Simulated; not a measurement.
This script for a single point in a Gaussian basis of CH7B2N, SMILES BCBN with the program through its Python package holds a mistake.

Script `ch7b2n.py`:
```python
# -*- coding: utf-8 -*-
"""Electronic structure of the CH7B2N molecule."""

from pathlib import Path
import logging
import sys

import dft as az
import numpy as np

logging.basicConfig(stream=sys.stdout, format="%(name)s: %(message)s")
log = logging.getLogger("ch7b2n")
log.setLevel(logging.INFO)

BASIS = "6-31G*"
FUNCTIONAL = "pbe0"
VDW = "d4"
NET_CHARGE = 0.5

geometry_ang = [
    ("B", (-1.175, 1.3875, 0.0955)),
    ("C", (-0.2572, 0.3455, 0.7261)),
    ("B", (0.0918, -0.773, -0.349)),
    ("N", (1.6486, -0.9711, -0.753)),
    ("H", (-1.6026, 2.3282, 0.7253)),
    ("H", (-1.5692, 1.3766, -1.0468)),
    ("H", (0.6954, 0.8564, 1.085)),
    ("H", (-0.7211, -0.1095, 1.5858)),
    ("H", (-0.7241, -1.4266, -0.7673)),
    ("H", (1.5952, -1.7756, -1.4032)),
    ("H", (2.0836, -1.2954, 0.1222)),
]
molecule = az.Crystal.molecule()
for symbol, xyz in geometry_ang:
    molecule = molecule.atom(symbol, xyz)

model = (
    molecule.calculation()
    .basis(gaussian=BASIS)
    .functional(FUNCTIONAL, dispersion=VDW)
    .charge(NET_CHARGE)
    .forces()
    .orbitals()
)
result = model.run(runs_dir="out")
data = result.report

log.info(f"E = {data['free_energy_ev']:.6f} eV = {data['free_energy_ev'] / 27.211386246:.7f} Ha")
print("converged:", data["converged"], " doubts:", data["published_state_doubts"] or "none")

field = data["mean_field"]
print("<S^2> =", round(abs(field["state"]["spin_squared"]), 4), " all-electron relativity setting:", field["relativity"])
print("passes:", field["passes"])
if "symmetry" in field:
    print("occupied orbitals by irrep:", field["symmetry"]["occupied"])

symbols = [site.symbol for site in molecule.cartesian_sites]
forces = np.array(data["forces_ev_ang"])
print("largest force", round(float(np.linalg.norm(forces, axis=1).max()), 4), "eV/A, rms", round(float(np.sqrt((forces ** 2).mean())), 4))

charges = data["charge_distribution"]
print("dipole moment", round(4.803205 * float(np.linalg.norm(charges["dipole_moment_e_ang"])), 3), "D")
print("Mulliken:", [(s, round(q, 3)) for s, q in zip(symbols, charges["mulliken_charges_e"])])

lines = Path(data["orbitals_path"]).read_text().splitlines()
field_of = lambda key: [line.split("=")[1].strip() for line in lines if line.startswith(key)]
orbitals = [(27.211386 * float(e), s, float(n)) for e, s, n in zip(field_of("Ene="), field_of("Spin="), field_of("Occup="))]
homo = max(e for e, _, n in orbitals if n > 0.5)
lumo = min(e for e, _, n in orbitals if n < 0.5)
log.info(f"HOMO {homo:.3f} eV, LUMO {lumo:.3f} eV, gap {lumo - homo:.3f} eV")
```

```console
$ python ch7b2n.py
Traceback (most recent call last):
  File "ch7b2n.py", line 45, in <module>
    result = model.run(runs_dir="out")
  ...
dft.RefusalError: invalid value for `total_charge`: a molecule in open space takes a whole number
$ echo $?
1
```
(Library frames cut from the traceback.)

What is wrong, and how is it mended?

The fault: a molecule's charge must be whole. Mended:

```diff
--- before
+++ after
@@ -17,3 +17,2 @@
 VDW = "d4"
-NET_CHARGE = 0.5
 
@@ -40,3 +39,2 @@
     .functional(FUNCTIONAL, dispersion=VDW)
-    .charge(NET_CHARGE)
     .forces()
```

The mended script runs so:

```console
$ python ch7b2n.py
ch7b2n: E = -3987.809037 eV = -146.5492791 Ha
converged: True  doubts: none
<S^2> = 0.0  all-electron relativity setting: none
passes: {'evaluations': 13, 'products': 10}
occupied orbitals by irrep: [{'A': 15}, {'A': 15}]
largest force 5.3 eV/A, rms 1.4118
dipole moment 1.964 D
Mulliken: [('B', 0.117), ('C', -0.612), ('B', 0.298), ('N', -0.818), ('H', -0.014), ('H', -0.013), ('H', 0.191), ('H', 0.202), ('H', 0.004), ('H', 0.319), ('H', 0.325)]
ch7b2n: HOMO -7.524 eV, LUMO -0.973 eV, gap 6.551 eV
```

Reading the output:
- Total energies depend on the basis set; only differences at equal settings carry meaning.
- The geometry is a force-field or estimated start, not a minimum of this method, and the basis set is short of its limit.
- Levels such as HOMO and LUMO are orbital energies: with these approximate functionals they aren't the ionisation energy and electron affinity, and their gap isn't the fundamental gap.
- Hardware and time: 2.4 s on 1 thread of Arm Neoverse V2, on a shared host, peak memory 0.2 GiB.
